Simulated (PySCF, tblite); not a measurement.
# CH₄B₃F₅Si: geometry, infrared bands and NMR shifts

Aim: predict the infrared bands and NMR shifts of CH₄B₃F₅Si (`FB(F)BB[SiH2]C(F)(F)F`).

Programs: tblite 0.8.0 and PySCF 2.14.0, with density-fitted response routines of our own. Each step states its level of theory. These are calculated values for one molecule in the gas phase, unless marked as measured. Atoms count from 0, in the outputs and in this text.

### 1 The starting structure

14 atoms, charge 0, multiplicity 1; geometry from: force field or distance geometry start.

Bonds of the start (Å): F0–B1 1.45, B1–F2 1.43, B1–B3 1.67, B3–B4 1.66, B4–Si5 1.96, Si5–C6 1.87, C6–F7 1.38, C6–F8 1.40, C6–F9 1.37, B3–H10 1.20, B4–H11 1.19, Si5–H12 1.45, Si5–H13 1.48.

### 2 Geometry optimisation with GFN2-xTB

Job settings and geometry (Å):

```
{"job": {"kind": "relax", "xc": "GFN2-xTB", "basis": "xTB"}, "charge": 0, "multiplicity": 1}
F      2.850900    -1.470400    -0.431200
B      2.898600    -0.087600     0.011800
F      3.387800     0.953000    -0.839600
B      1.797700     0.371000     1.176300
B      0.229300     0.728800     0.756900
Si    -0.675600    -0.268500    -0.669500
C     -2.509100     0.028700    -0.425200
F     -2.713200     1.391700    -0.450300
F     -2.781200    -0.475400     0.848300
F     -3.270500    -0.574200    -1.392300
H      1.944400    -0.173600     2.237000
H     -0.436100     1.154100     1.645600
H     -0.243900     0.150400    -1.988700
H     -0.479800    -1.728400    -0.501100
```

The run is started by

```bash
OMP_NUM_THREADS=1 python probes_run.py task.json out
```

One launch serves the whole session: the jobs run in the order shown.

Log:

```text
step      E/eV     max force
  0    -905.16101    3.394
  1    -905.67370    2.468
  2    -906.08715    3.372
  3    -906.25068    0.913
  4    -906.32198    0.578
  5    -906.35309    0.666
  6    -906.40081    0.554
  7    -906.43916    0.470
  8    -906.46547    0.345
  9    -906.48136    0.321
 10    -906.50105    0.402
 11    -906.52917    0.488
 12    -906.56309    0.631
 13    -906.59550    0.571
 14    -906.62047    0.424
 15    -906.63650    0.279
 16    -906.64910    0.314
 17    -906.66108    0.332
 18    -906.67199    0.285
 19    -906.68305    0.345
 20    -906.69288    0.357
 21    -906.70241    0.402
 22    -906.71246    0.319
 23    -906.73205    0.390
 24    -906.74065    0.322
 25    -906.74940    0.202
 26    -906.75486    0.185
 27    -906.76217    0.284
 28    -906.76995    0.338
 29    -906.77695    0.213
 30    -906.78119    0.172
 31    -906.78316    0.188
 32    -906.78548    0.130
 33    -906.78733    0.113
 34    -906.78956    0.120
 35    -906.79213    0.151
 36    -906.79511    0.167
 37    -906.79800    0.130
 38    -906.80115    0.148
 39    -906.80385    0.157
 40    -906.80585    0.139
 41    -906.80711    0.080
 42    -906.80797    0.068
 43    -906.80887    0.077
 44    -906.81009    0.124
 45    -906.81146    0.139
 46    -906.81252    0.110
 47    -906.81328    0.074
 48    -906.81425    0.136
 49    -906.81578    0.201
 50    -906.81801    0.200
 51    -906.82046    0.140
 52    -906.82247    0.100
 53    -906.82386    0.102
 54    -906.82514    0.118
 55    -906.82654    0.110
 56    -906.82837    0.103
 57    -906.83046    0.141
 58    -906.83319    0.170
 59    -906.83531    0.165
 60    -906.83745    0.135
 61    -906.83869    0.110
 62    -906.84002    0.088
 63    -906.84072    0.076
 64    -906.84114    0.047
 65    -906.84133    0.043
 66    -906.84151    0.044
 67    -906.84171    0.041
 68    -906.84194    0.036
 69    -906.84222    0.058
 70    -906.84252    0.044
 71    -906.84280    0.041
 72    -906.84293    0.024
 73    -906.84301    0.024
 74    -906.84310    0.029
 75    -906.84325    0.032
 76    -906.84345    0.045
 77    -906.84370    0.051
 78    -906.84397    0.045
 79    -906.84421    0.042
 80    -906.84439    0.035
 81    -906.84450    0.028
 82    -906.84458    0.031
 83    -906.84469    0.039
 84    -906.84493    0.052
 85    -906.84538    0.074
 86    -906.84602    0.078
 87    -906.84655    0.048
 88    -906.84679    0.028
 89    -906.84690    0.022
 90    -906.84700    0.026
 91    -906.84712    0.027
 92    -906.84724    0.031
 93    -906.84737    0.034
 94    -906.84752    0.034
 95    -906.84775    0.048
 96    -906.84802    0.045
 97    -906.84819    0.034
 98    -906.84827    0.022
 99    -906.84834    0.019
100    -906.84844    0.026
101    -906.84856    0.024
102    -906.84867    0.026
103    -906.84875    0.020
104    -906.84882    0.030
105    -906.84894    0.035
106    -906.84924    0.051
107    -906.84988    0.073
108    -906.85094    0.077
109    -906.85197    0.054
110    -906.85264    0.037
111    -906.85265    0.095
112    -906.85299    0.036
113    -906.85310    0.032
114    -906.85325    0.025
115    -906.85340    0.026
116    -906.85354    0.036
117    -906.85372    0.036
118    -906.85388    0.030
119    -906.85397    0.017
120    -906.85403    0.020
121    -906.85409    0.019
122    -906.85415    0.019
123    -906.85422    0.016
124    -906.85429    0.013
125    -906.85432    0.016
126    -906.85434    0.017
127    -906.85438    0.017
128    -906.85444    0.021
129    -906.85452    0.031
130    -906.85463    0.034
131    -906.85477    0.036
132    -906.85493    0.038
133    -906.85505    0.029
134    -906.85512    0.017
135    -906.85514    0.013
136    -906.85516    0.008
```

Relaxation path: (not every step is listed)

```
step  energy from step 0 (eV)  largest force (eV/Å)
   0                   0.0000                3.3937
   1                  -0.5127                2.4682
   2                  -0.9261                3.3720
   3                  -1.0897                0.9127
   4                  -1.1610                0.5782
   5                  -1.1921                0.6658
   6                  -1.2398                0.5538
   7                  -1.2781                0.4696
   8                  -1.3045                0.3451
  20                  -1.5319                0.3571
  32                  -1.6245                0.1300
  44                  -1.6491                0.1236
  56                  -1.6674                0.1032
  68                  -1.6809                0.0358
  80                  -1.6834                0.0348
  92                  -1.6862                0.0310
 104                  -1.6878                0.0298
 116                  -1.6925                0.0362
 128                  -1.6934                0.0215
 131                  -1.6938                0.0362
 132                  -1.6939                0.0381
 133                  -1.6940                0.0292
 134                  -1.6941                0.0169
 135                  -1.6941                0.0126
 136                  -1.6941                0.0076
```

Close pairs (by a distance rule), those that changed most:

```
  bond  before (Å)  after (Å)  change (Å)
 F0–B1       1.453      1.330      -0.123
 B1–F2       1.431      1.322      -0.109
Si5–C6       1.873      1.963      +0.090
 B3–B4       1.662      1.576      -0.087
 C6–F8       1.396      1.353      -0.043
B3–H10       1.201      1.169      -0.033
 C6–F7       1.378      1.350      -0.029
 C6–F9       1.371      1.345      -0.025
```

The final coordinates are the input of the step that follows.

### 3 Infrared spectrum with GFN2-xTB

Job settings and geometry (Å):

```
{"job": {"kind": "ir", "xc": "GFN2-xTB", "basis": "xTB"}, "charge": 0, "multiplicity": 1}
F      2.971002    -0.807731    -0.853697
B      2.909809    -0.021815     0.216901
F      3.997558     0.717149     0.352107
B      1.555381     0.046750     1.182735
B      0.379105     0.823140     0.478483
Si    -0.653719    -0.288215    -0.778991
C     -2.519816    -0.112903    -0.194873
F     -2.984377     1.146447    -0.337849
F     -2.678860    -0.418176     1.113758
F     -3.373637    -0.905753    -0.867483
H      1.555721    -0.559797     2.181850
H      0.106396     1.961656     0.487056
H     -0.741125     0.171318    -2.174554
H     -0.524115    -1.752541    -0.827609
```

Log:

```text
mode    cm-1     km/mol
  1      16.1      4.39
  2      26.1      0.57
  3      29.8      2.45
  4      49.1      1.31
  5      59.6      2.57
  6     130.2      1.20
  7     162.9      6.75
  8     186.4      0.18
  9     223.2      2.24
 10     293.8      3.09
 11     379.4     58.03
 12     402.8     36.03
 13     418.6     56.31
 14     441.7     14.63
 15     454.6      2.46
 16     457.9      5.69
 17     581.5     30.62
 18     610.0     22.96
 19     622.9     15.34
 20     648.9     21.41
 21     676.9     53.11
 22     690.9     47.79
 23     703.8    187.94
 24     791.7    192.73
 25     801.2     76.70
 26     846.4    107.76
 27    1014.3    195.62
 28    1030.5    192.48
 29    1058.8     22.64
 30    1128.5    185.50
 31    1177.8    302.45
 32    1218.5    418.42
 33    2217.2    352.99
 34    2240.1    160.32
 35    2636.0     40.29
 36    2647.9     28.86
```

Which atoms move in the most intense modes:

```
cm⁻¹  km/mol                         atoms
 704   187.9  H13 43 %, H12 25 %, Si5 11 %
 792   192.7            H13 46 %, H12 44 %
1014   195.6              C6 71 %, F8 19 %
1030   192.5     C6 70 %, F9 15 %, F7 12 %
1128   185.5              C6 70 %, F9 11 %
1178   302.4              B1 69 %, F0 28 %
1218   418.4              B1 70 %, F2 27 %
2217   353.0            H12 79 %, H13 18 %
```

### 4 NMR shieldings: PBE0/pcSseg-1

Same as in step 3 but for these lines:

```diff
@@ -1,2 +1,2 @@
-{"job": {"kind": "ir", "xc": "GFN2-xTB", "basis": "xTB"}, "charge": 0, "multiplicity": 1}
+{"job": {"kind": "nmr", "xc": "PBE0", "basis": "pcSseg-1"}, "charge": 0, "multiplicity": 1}
 F      2.971002    -0.807731    -0.853697
```

Method: GIAO PBE0/pcSseg-1 NMR shielding, non-relativistic, gas phase.

Log:

```text
coarse grid: 13880 points
cycle   1  E = -902.7693051766  dE =  1.163e+00  |g| = 1.017e+00  |ddm| = 3.394e+00
cycle   2  E = -902.5814758155  dE =  1.878e-01  |g| = 1.541e+00  |ddm| = 1.307e+00
cycle   3  E = -902.9421712577  dE = -3.607e-01  |g| = 4.969e-02  |ddm| = 7.761e-01
cycle   4  E = -902.9426536427  dE = -4.824e-04  |g| = 2.670e-02  |ddm| = 8.289e-02
cycle   5  E = -902.9428370825  dE = -1.834e-04  |g| = 5.594e-03  |ddm| = 3.136e-02
cycle   6  E = -902.9428419285  dE = -4.846e-06  |g| = 2.008e-03  |ddm| = 4.784e-03
final grid: 136272 points
cycle   7  E = -903.0241547697  dE = -7.008e-05  |g| = 8.300e-03  |ddm| = 2.334e-02
cycle   8  E = -903.0241468692  dE =  7.900e-06  |g| = 1.125e-02  |ddm| = 1.088e-02
cycle   9  E = -903.0241661703  dE = -1.930e-05  |g| = 7.079e-04  |ddm| = 5.799e-03
cycle  10  E = -903.0241662864  dE = -1.161e-07  |g| = 2.033e-04  |ddm| = 9.559e-04
cycle  11  E = -903.0241662971  dE = -1.078e-08  |g| = 6.828e-05  |ddm| = 2.804e-04
cycle  12  E = -903.0241662979  dE = -7.453e-10  |g| = 2.392e-05  |ddm| = 6.194e-05
converged SCF energy = -903.0241662979

GIAO shielding tensors (ppm)
atom      isotropic    diamagn.    paramagn.     s11        s22        s33       span
  0 F      195.694     470.883    -275.189     -2.361    245.592    343.852    346.213
  1 B       68.379     194.708    -126.329     38.040     77.536     89.560     51.520
  2 F      205.513     464.226    -258.713     17.886    247.652    351.002    333.116
  3 B       -0.995     202.531    -203.525   -127.507     12.081    112.442    239.949
  4 B      -14.235     202.702    -216.936   -155.340    -13.082    125.718    281.058
  5 Si     428.985     881.006    -452.022    406.817    426.391    453.746     46.929
  6 C       45.270     253.010    -207.741     39.735     42.309     53.766     14.031
  7 F      230.749     474.451    -243.702    129.595    241.500    321.153    191.558
  8 F      228.741     476.099    -247.358    127.595    230.877    327.750    200.155
  9 F      225.871     470.896    -245.025    132.405    222.904    322.303    189.899
 10 H       21.015      29.143      -8.128      8.963     25.009     29.073     20.109
 11 H       19.755      30.198     -10.443      5.541     25.225     28.499     22.957
 12 H       27.219      28.887      -1.668     23.936     26.219     31.501      7.565
 13 H       27.291      29.478      -2.187     23.997     26.770     31.106      7.109
```

It took 56 s on 1 thread of Arm Neoverse N1, shared host; peak memory 0.85 GiB.

Shifts follow as δ = σ(reference) − σ, with reference shieldings (ppm) from runs at the same level and on the same kind of geometry: ¹H TMS 31.72, ¹³C TMS 186.9, ²⁹Si TMS 349.2, ¹⁹F CFCl3 170.9, ¹¹B BF3·OEt2 100.1. The references are single molecules in the gas phase, so shifts against H2O, NH3, PH3, H3PO4 or CFCl3 are not on the usual liquid scales and can be off by tens of ppm. Atoms listed in one row are averaged.

```
     atoms                           environment  σ (ppm)  δ (ppm)  δ scaled to CDCl3
        C6                            CF3 carbon     45.3    141.7              136.3
       H11   hydrogen on a boron bonded to B, Si    19.76    11.96                  –
       H10     hydrogen on a boron bonded to 2 B    21.01    10.70                  –
  H12, H13  hydrogen on a silicon bonded to C, B    27.25     4.46                  –
    F0, F2                  fluorine bonded to B    200.6    -29.7                  –
F7, F8, F9               fluorine of a CF3 group    228.5    -57.5                  –
        B4              boron bonded to B, Si, H    -14.2    114.3                  –
        B3                boron bonded to 2 B, H     -1.0    101.1                  –
        B1                boron bonded to B, 2 F     68.4     31.7                  –
       Si5           silicon bonded to C, B, 2 H    429.0    -79.8                  –
```

The scaled column applies a straight-line fit of computed shieldings to shifts measured in CDCl3, and one for carbons that bear F (root-mean-square error 0.16 ppm for H, 1.9 ppm for C).

The run also stored atomic charges by several schemes (e):

```
     atoms  Mulliken    IAO  Hirshfeld  ESP fit
    F0, F2     -0.28  -0.30      -0.14    -0.28
        B1      0.69   0.66       0.26     0.66
        B3     -0.25  -0.16       0.03    -0.18
        B4     -0.30  -0.22       0.03     0.17
       Si5      0.46   0.60       0.27     0.08
        C6      0.53   0.57       0.17     0.37
F7, F8, F9     -0.28  -0.29      -0.11    -0.17
```

Mayer bond orders: F0–B1 1.09, B1–F2 1.11, B1–B3 0.93, B3–B4 1.17, B4–Si5 0.87, Si5–C6 0.80, C6–F7 0.95, C6–F8 0.95, C6–F9 0.98.

### 5 What came out

```
                                                                 quantity                   value
                                strongest single infrared mode (GFN2-xTB)   1218 cm⁻¹, 418 km/mol
                                             zero-point energy (GFN2-xTB)           38.7 kcal/mol
                                   ¹³C shifts against TMS (PBE0/pcSseg-1)               141.7 ppm
   ¹H shifts against TMS (PBE0/pcSseg-1, means over atoms taken as alike)  11.96, 10.70, 4.46 ppm
¹⁹F shifts against CFCl3 (PBE0/pcSseg-1, means over atoms taken as alike)        -29.7, -57.5 ppm
                              ¹¹B shifts against BF3·OEt2 (PBE0/pcSseg-1)  114.3, 101.1, 31.7 ppm
                                  ²⁹Si shifts against TMS (PBE0/pcSseg-1)               -79.8 ppm
```

**Reading.** Relaxing lowered the energy by 1.694 eV in 136 steps; the close pair that moved most is F0–B1, from 1.453 to 1.330 Å. No mode is imaginary among the 36: a minimum at this level. The strongest single mode, at 1218 cm⁻¹, moves mainly B1. Unscaled tight-binding wavenumbers are off by several per cent, some by more. Its intensities can rank the bands wrongly. At PBE0/pcSseg-1: The widest tensor belongs to F0, F2: span 340 ppm, with a paramagnetic part of -267 ppm.
